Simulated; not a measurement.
**C2H4OSi: rigid scan of one bond length from a Python script**

How does the energy of C2H4OSi change as one bond is stretched? A script is to give a rigid scan of one bond length; the system is C2H4OSi. SMILES: O=C=C[SiH3].

All numbers are computed with the Python package of the program. Level of theory: r2SCAN0/cc-pVDZ.

## (1) Starting point

Bond lengths: O1–C2 1.209 Å, C2–C3 1.314 Å, C3–Si4 1.698 Å, C3–H5 1.106 Å, Si4–H6 1.509 Å, Si4–H7 1.481 Å, Si4–H8 1.500 Å. Angles: O1–C2–C3 177.5°, C2–C3–Si4 120.3°, C2–C3–H5 118.9°, Si4–C3–H5 120.7°, C3–Si4–H6 114.3°, C3–Si4–H7 111.4°, C3–Si4–H8 111.0°, H6–Si4–H7 107.0°, H6–Si4–H8 106.6°, H7–Si4–H8 106.0°.

c2h4osi.xyz, read by the script:

```xyz
8

O     1.53010   -0.60170    2.23650
C     1.15400   -0.38310    1.10860
C     0.77950   -0.18670   -0.13540
Si   -0.82050    0.25640   -0.48950
H     1.52870   -0.29100   -0.94260
H    -1.26950    1.53940    0.16530
H    -1.02750    0.41730   -1.94720
H    -1.78270   -0.80780   -0.05140
```

## (2) The code

c2h4osi_scan.py

```python
"""Stretching a bond of C2H4OSi, the rest held rigid."""

import warnings

import dft as az
import matplotlib.pyplot as plt
import numpy as np

BASIS = "cc-pVDZ"
XC = "R2SCAN0"

warnings.simplefilter("ignore", az.DeckWarning)

c2h4osi = az.Crystal.molecule_from_extxyz("c2h4osi.xyz")

symbols = [site.symbol for site in c2h4osi.cartesian_sites]
start = np.array([site.position_ang for site in c2h4osi.cartesian_sites])
axis = (start[3] - start[2]) / np.linalg.norm(start[3] - start[2])
moving = [3, 5, 6, 7]
lengths, energies = [1.44, 1.56, 1.7, 1.87, 2.12, 2.55, 3.06, 3.73], []
for length in lengths:
    xyz = start.copy()
    xyz[moving] += (length - np.linalg.norm(start[3] - start[2])) * axis
    point = az.Crystal.molecule()
    for symbol, place in zip(symbols, xyz):
        point = point.atom(symbol, place.tolist())
    model = point.calculation().basis(gaussian=BASIS).functional(XC)
    rep = model.run().report
    energies.append(rep["free_energy_ev"])
    print(f"r = {length:6.3f} A  E = {energies[-1]:.5f} eV  <S^2> = {abs(rep['mean_field']['state']['spin_squared']):.3f}")

print("energy above the lowest point (eV):", [round(e - min(energies), 3) for e in energies])
plt.figure(figsize=(4.5, 3))
plt.plot(lengths, np.array(energies) - min(energies), "o-")
plt.xlabel("bond length (A)")
plt.ylabel("E - E(min) (eV)")
plt.tight_layout()
plt.savefig("scan.png", dpi=100)
```

## (3) The calls as engine input

The package turns the script's settings into the engine's input (first run):

```yaml
crystal:
  periodic: [false, false, false]
  atoms:
    - { symbol: O, position_ang: [1.5301, -0.6017, 2.2365] }
    - { symbol: C, position_ang: [1.154, -0.3831, 1.1086] }
    - { symbol: C, position_ang: [0.7795, -0.1867, -0.1354] }
    - { symbol: Si, position_ang: [-0.5777387526187066, 0.18917030705334306, -0.43577390143892747] }
    - { symbol: H, position_ang: [1.5287, -0.291, -0.9426] }
    - { symbol: H, position_ang: [-1.0267387526187066, 1.4721703070533432, 0.2190260985610725] }
    - { symbol: H, position_ang: [-0.7847387526187066, 0.3500703070533431, -1.8934739014389275] }
    - { symbol: H, position_ang: [-1.5399387526187065, -0.8750296929466569, 0.0023260985610724927] }
basis:
  gaussian:
    orbitals: cc-pVDZ
hamiltonian:
  xc: r2scan0
```

## (4) Running it

Run with:

```sh
$ python c2h4osi_scan.py
```

What it wrote:

```text
r =  1.440 A  E = -12055.56572 eV  <S^2> = 0.000
r =  1.560 A  E = -12057.67608 eV  <S^2> = 0.000
r =  1.700 A  E = -12058.83871 eV  <S^2> = 0.000
r =  1.870 A  E = -12059.19368 eV  <S^2> = 0.000
r =  2.120 A  E = -12058.73836 eV  <S^2> = 0.000
r =  2.550 A  E = -12057.21774 eV  <S^2> = 0.000
r =  3.060 A  E = -12055.58453 eV  <S^2> = 0.000
r =  3.730 A  E = -12054.17578 eV  <S^2> = 0.000
energy above the lowest point (eV): [3.628, 1.518, 0.355, 0.0, 0.455, 1.976, 3.609, 5.018]
```

It took 40 s on 1 thread of Arm Neoverse V1, shared host; peak memory 0.26 GiB.

## (5) Inputs of later runs

The engine's inputs for some of the other runs:

Run 5, against run 1:

```diff
@@ -7 +7 @@
-    - { symbol: Si, position_ang: [-0.5777387526187066, 0.18917030705334306, -0.43577390143892747] }
+    - { symbol: Si, position_ang: [-1.2186570524664293, 0.3666646187174218, -0.5776171326739766] }
@@ -9,3 +9,3 @@
-    - { symbol: H, position_ang: [-1.0267387526187066, 1.4721703070533432, 0.2190260985610725] }
-    - { symbol: H, position_ang: [-0.7847387526187066, 0.3500703070533431, -1.8934739014389275] }
-    - { symbol: H, position_ang: [-1.5399387526187065, -0.8750296929466569, 0.0023260985610724927] }
+    - { symbol: H, position_ang: [-1.6676570524664294, 1.649664618717422, 0.07718286732602338] }
+    - { symbol: H, position_ang: [-1.4256570524664294, 0.5275646187174218, -2.0353171326739767] }
+    - { symbol: H, position_ang: [-2.180857052466429, -0.6975353812825782, -0.13951713267397664] }
```

Run 7, against run 1:

```diff
@@ -7 +7 @@
-    - { symbol: Si, position_ang: [-0.5777387526187066, 0.18917030705334306, -0.43577390143892747] }
+    - { symbol: Si, position_ang: [-2.104632349314752, 0.6120244024883541, -0.7736945405577209] }
@@ -9,3 +9,3 @@
-    - { symbol: H, position_ang: [-1.0267387526187066, 1.4721703070533432, 0.2190260985610725] }
-    - { symbol: H, position_ang: [-0.7847387526187066, 0.3500703070533431, -1.8934739014389275] }
-    - { symbol: H, position_ang: [-1.5399387526187065, -0.8750296929466569, 0.0023260985610724927] }
+    - { symbol: H, position_ang: [-2.5536323493147517, 1.8950244024883542, -0.11889454055772092] }
+    - { symbol: H, position_ang: [-2.3116323493147517, 0.7729244024883541, -2.231394540557721] }
+    - { symbol: H, position_ang: [-3.0668323493147516, -0.4521755975116459, -0.3355945405577209] }
```

Run 8, against run 1:

```diff
@@ -7 +7 @@
-    - { symbol: Si, position_ang: [-0.5777387526187066, 0.18917030705334306, -0.43577390143892747] }
+    - { symbol: Si, position_ang: [-2.7361253800470666, 0.7869085036867847, -0.9134518419216664] }
@@ -9,3 +9,3 @@
-    - { symbol: H, position_ang: [-1.0267387526187066, 1.4721703070533432, 0.2190260985610725] }
-    - { symbol: H, position_ang: [-0.7847387526187066, 0.3500703070533431, -1.8934739014389275] }
-    - { symbol: H, position_ang: [-1.5399387526187065, -0.8750296929466569, 0.0023260985610724927] }
+    - { symbol: H, position_ang: [-3.185125380047067, 2.0699085036867846, -0.2586518419216664] }
+    - { symbol: H, position_ang: [-2.943125380047067, 0.9478085036867846, -2.3711518419216664] }
+    - { symbol: H, position_ang: [-3.6983253800470663, -0.27729149631321537, -0.4753518419216664] }
```

## (6) Run by run

The 8 runs, in the order started:

```tsv
run	distance (Å)	energy from run 4 (eV)	SCF cycles	CPU time (s)
1	1.44	3.6280	18	4.8
2	1.56	1.5176	18	4.7
3	1.70	0.3550	17	4.6
4	1.87	0.0000	17	4.5
5	2.12	0.4553	18	4.8
6	2.55	1.9759	18	4.6
7	3.06	3.6091	22	5
8	3.73	5.0179	32	5.8
```

## (7) Outcome

| quantity | value |
| --- | --- |
| runs compared | 8 |
| range of energy | 5.018 eV |
| lowest point, distance (Å) | 1.87 |

**Reading.** The lowest point, at 1.87, lies inside the range. The ends stand 3.63 and 5.02 eV above it. The distance scanned is the script's pair 2, 3. Caveats:
- The rest of the molecule is held rigid at a force-field or estimated start geometry, and the basis set is modest; single-reference methods fail as a bond breaks.
- The orbitals are restricted, so S² is zero by construction.
- Toward dissociation an unrestricted state lies under the restricted one, by 1 to 2 eV or more.
